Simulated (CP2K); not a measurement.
# C2H10BNSi (SMILES NCBC[SiH3]) at GFN1-xTB

What is the energy difference between two shapes of C2H10BNSi at GFN1-xTB? 

The calculation is run with CP2K 2026.2.

3 further runs of the same task are left out: 3 that didn't finish.

### 1 The molecule

C2H10BNSi: 15 atoms, total charge 0, spin state singlet. SMILES: `NCBC[SiH3]`. The shape comes from a force field and isn't a relaxed structure. This is one conformer, not always the lowest.

Bond lengths: N1–C2 1.406 Å, C2–B3 1.585 Å, B3–C4 1.554 Å, C4–Si5 1.876 Å, N1–H6 1.084 Å, N1–H7 1.053 Å, C2–H8 1.065 Å, C2–H9 1.149 Å, B3–H10 1.212 Å, C4–H11 1.194 Å, C4–H12 1.075 Å, Si5–H13 1.438 Å, Si5–H14 1.441 Å, Si5–H15 1.467 Å. Some angles: N1–C2–B3 109.0°, C2–B3–C4 125.5°, B3–C4–Si5 110.8°, N1–C2–H8 111.4°, N1–C2–H9 107.6°, B3–C2–H8 108.2°, B3–C2–H9 111.3°, C2–N1–H6 110.1°, C2–N1–H7 113.0°, C2–B3–H10 117.3°.

### 2 Energy and forces at GFN1-xTB

Contents of job.inp:

```
&GLOBAL
   PROJECT job
   RUN_TYPE ENERGY_FORCE
   PRINT_LEVEL MEDIUM
&END GLOBAL

&FORCE_EVAL
   METHOD Quickstep
   &DFT
      &QS
         METHOD XTB
         EPS_DEFAULT 1.0E-10
         &XTB
            GFN_TYPE 1
            CHECK_ATOMIC_CHARGES F
         &END XTB
      &END QS
      &POISSON
         PERIODIC NONE
         POISSON_SOLVER ANALYTIC
      &END POISSON
      &SCF
         SCF_GUESS ATOMIC
         EPS_SCF 1.0E-06
         MAX_SCF 30
         &OT
            MINIMIZER CG
            PRECONDITIONER FULL_ALL
         &END OT
         &OUTER_SCF
            EPS_SCF 1.0E-06
            MAX_SCF 10
         &END OUTER_SCF
      &END SCF
      &PRINT
         &MOMENTS
            PERIODIC F
            REFERENCE COM
            MAX_MOMENT 1
         &END MOMENTS
         &MO_CUBES
            NLUMO 1
            NHOMO -1
            WRITE_CUBE F
         &END MO_CUBES
         &HIRSHFELD OFF
         &END HIRSHFELD
      &END PRINT
   &END DFT
   &SUBSYS
      &CELL
         ABC 15.1 16.2 18
         PERIODIC NONE
      &END CELL
      &COORD
         N     -0.651400     1.601500     1.585700
         C     -0.364500     0.226600     1.639600
         B      0.594900    -0.147300     0.434100
         C      0.296400    -1.208400    -0.660600
         Si     0.178600    -0.406100    -2.351800
         H     -1.432200     1.847600     2.295800
         H      0.167900     2.203200     1.861900
         H     -1.250000    -0.359400     1.554200
         H      0.135400     0.014900     2.652200
         H      1.683700     0.384100     0.405000
         H     -0.787500    -1.646700    -0.416300
         H      0.991500    -2.028400    -0.651300
         H      1.453600     0.180600    -2.664500
         H     -0.218400    -1.381500    -3.334800
         H     -0.819700     0.668500    -2.320000
      &END COORD
      &TOPOLOGY
         &CENTER_COORDINATES
         &END CENTER_COORDINATES
      &END TOPOLOGY
   &END SUBSYS
   &PRINT
      &FORCES ON
      &END FORCES
   &END PRINT
&END FORCE_EVAL
```

The run is started by

```sh
OMP_NUM_THREADS=1 cp2k.psmp -i job.inp > job.out 2>&1
```

Log:

```text
CP2K| version string:                                       CP2K version 2026.2
[...]
 GLOBAL| Method name                                                        CP2K
[...]
 GLOBAL| Run type                                                   ENERGY_FORCE
[...]
                             - Atoms:                                         15
[...]
                             - Spherical basis functions:                     45
[...]
 Number of electrons:                                                         30
[...]
     1 OT CG       0.15E+00    0.0     0.03009592       -16.0195135086 -1.60E+01
[...]
     8 OT CG       0.13E+00    0.0     0.00000081       -16.0565177059 -4.45E-10
  *** SCF run converged in     8 steps ***
[...]
 TB_DIPOLE| Moment [Debye]          0.06425566      -0.60688709       0.97152470
 TB_DIPOLE| Derivative [a.u.]       0.00000000       0.00000000       0.00000000
[...]
 ENERGY| Total FORCE_EVAL ( QS ) energy [hartree]            -16.056517705912672
 FORCES| Atomic forces [hartree/bohr]
 FORCES|   Atom     x               y               z               |f|
 FORCES|      1 -3.04549782E-02  7.15456810E-02  2.92421291E-02   8.30746188E-02
 FORCES|      2  3.74528755E-02 -2.70613837E-02  1.51007765E-02   4.86114166E-02
 FORCES|      3  2.28340419E-02  3.47847442E-04  1.01126957E-02   2.49756097E-02
 FORCES|      4 -5.59457824E-02 -4.45650728E-03  1.63075895E-02   5.84442341E-02
 FORCES|      5 -6.64886975E-03  8.74570032E-03 -3.16493541E-03   1.14329156E-02
 FORCES|      6  3.10361126E-02 -1.10158047E-02 -2.72344381E-02   4.27352649E-02
 FORCES|      7 -1.80315112E-02 -2.00887736E-02 -8.00098352E-03   2.81551054E-02
 FORCES|      8 -1.97958855E-02 -6.80851904E-03  4.25686597E-03   2.13624419E-02
 FORCES|      9 -8.26988222E-03 -5.31775107E-03 -2.01533587E-02   2.24238109E-02
 FORCES|     10 -4.40697891E-03 -5.51357220E-04  3.25675634E-04   4.45325976E-03
 FORCES|     11  3.63853884E-02  7.33305609E-03 -9.61177426E-03   3.83413146E-02
 FORCES|     12  8.79238684E-03 -8.19992254E-03  8.36425851E-04   1.20517386E-02
 FORCES|     13  4.47005964E-03  1.29957708E-03 -3.83927287E-03   6.03409893E-03
[...]
```

It took 1 s on 1 thread of AMD EPYC 9R45 (Zen 5), shared host; peak memory 0.2 GiB.

### 3 The distorted shape at the same level

Contents of qs.inp:

```
&global
  project_name qs
  run_type ENERGY_FORCE
  print_level MEDIUM
&end

&force_eval
  method QS
  &dft
    &qs
      method XTB
      eps_default 1.0E-10
      &xtb
        gfn_type 1
        check_atomic_charges F
      &end
    &end
    &poisson
      periodic NONE
      poisson_solver ANALYTIC
    &end
    &scf
      scf_guess ATOMIC
      eps_scf 1.0E-06
      max_scf 30
      &ot
        minimizer CG
        preconditioner FULL_ALL
      &end
      &outer_scf
        eps_scf 1.0E-06
        max_scf 10
      &end
    &end
    &print
      &moments
        periodic F
        reference COM
        max_moment 1
      &end
      &mo_cubes
        nlumo 1
        nhomo -1
        write_cube F
      &end
      &hirshfeld OFF
      &end
    &end
  &end
  &subsys
    &cell
      abc 15.3 16.2 18.1
      periodic NONE
    &end
    &coord
      N     -0.519227     1.707608     1.609700
      C     -0.406408     0.113568     1.601320
      B      0.599372    -0.156039     0.453678
      C      0.368995    -1.230324    -0.787474
      Si     0.109689    -0.365148    -2.502552
      H     -1.525180     1.891733     2.142744
      H      0.034083     2.173555     1.844747
      H     -1.183515    -0.513106     1.504556
      H      0.200169     0.060221     2.644448
      H      1.750492     0.361958     0.363783
      H     -0.761399    -1.848950    -0.456357
      H      0.962955    -1.994866    -0.636420
      H      1.476677     0.212972    -2.697154
      H     -0.301256    -1.302381    -3.411066
      H     -0.779523     0.573917    -2.329957
    &end
    &topology
      &center_coordinates
      &end
    &end
  &end
  &print
    &forces ON
    &end
  &end
&end
```

The run is started by

```sh
OMP_NUM_THREADS=1 cp2k.psmp qs.inp > qs.out
```

Log:

```text
CP2K| version string:                                       CP2K version 2026.2
[...]
 GLOBAL| Method name                                                        CP2K
[...]
 GLOBAL| Run type                                                   ENERGY_FORCE
[...]
                             - Atoms:                                         15
[...]
                             - Spherical basis functions:                     45
[...]
 Number of electrons:                                                         30
[...]
     1 OT CG       0.15E+00    0.0     0.03470833       -15.8333992293 -1.58E+01
[...]
     9 OT CG       0.12E+00    0.0     0.00000028       -15.8771428922 -4.88E-11
  *** SCF run converged in     9 steps ***
[...]
 TB_DIPOLE| Moment [Debye]         -0.51971509      -0.31725853       1.17895928
 TB_DIPOLE| Derivative [a.u.]       0.00000000       0.00000000       0.00000000
[...]
 ENERGY| Total FORCE_EVAL ( QS ) energy [hartree]            -15.877142892162599
 FORCES| Atomic forces [hartree/bohr]
 FORCES|   Atom     x               y               z               |f|
 FORCES|      1 -5.14971101E-01 -3.69754159E-01 -1.57366333E-01   6.53205584E-01
 FORCES|      2  1.16009877E-01  9.17164790E-02  4.75325947E-02   1.55336897E-01
 FORCES|      3  3.60259242E-02 -1.50234423E-02 -3.42083555E-02   5.19016630E-02
 FORCES|      4 -1.29682851E-01  6.08767161E-02  2.77616199E-02   1.45925748E-01
 FORCES|      5  7.87586434E-02 -3.75981536E-02  3.53365046E-02   9.41552633E-02
 FORCES|      6  6.60787691E-02 -7.40437172E-03 -3.34985407E-02   7.44538829E-02
 FORCES|      7  4.19825132E-01  3.28751931E-01  1.79198745E-01   5.62532811E-01
 FORCES|      8 -6.51415973E-02 -2.31778861E-02  5.17819035E-03   6.93358187E-02
 FORCES|      9 -2.85702484E-02 -1.72638468E-02 -3.87689260E-02   5.11598389E-02
 FORCES|     10 -2.39276911E-02 -4.46940712E-03  8.39103137E-03   2.57472214E-02
 FORCES|     11  4.96972936E-02  3.33291823E-02 -2.17929206E-02   6.36834890E-02
 FORCES|     12  6.95488878E-02 -7.07479745E-02  6.51730564E-03   9.94223262E-02
 FORCES|     13 -1.33149541E-02 -4.37997832E-03 -6.32960860E-03   1.53797320E-02
[...]
```

Wall time 1.1 s (1 thread of AMD EPYC 9R45 (Zen 5), shared host); peak memory 0.2 GiB.

### 4 Summary of results

Level: GFN1-xTB.

| quantity | value |
| --- | --- |
| first shape: total energy | -16.05652 Eh |
| first shape: dipole moment (from atomic charges alone) | 1.15 D |
| first shape: HOMO energy | -10.58 eV |
| first shape: dispersion energy | -13.30 kJ/mol |
| first shape: largest force on an atom | 4.272 eV/Å |
| distorted shape: total energy | -15.87714 Eh |
| distorted shape: dipole moment (from atomic charges alone) | 1.33 D |
| distorted shape: HOMO energy | -10.61 eV |
| distorted shape: dispersion energy | -13.26 kJ/mol |
| distorted shape: largest force on an atom | 33.589 eV/Å |
| energy change with the atoms displaced | 4.881 eV |

In words: With the atoms displaced the energy rises by 4.88 eV (113 kcal/mol). The first shape isn't relaxed at this level, so the change isn't measured from a minimum. The largest force (first shape) is 4.27 eV/Å: the shape isn't a stationary point for this species at this level. The dipole (first shape) comes from point charges on the atoms alone, without atomic dipoles, so it is partial. The dipole (distorted shape) comes from point charges on the atoms alone, without atomic dipoles, so it is partial.
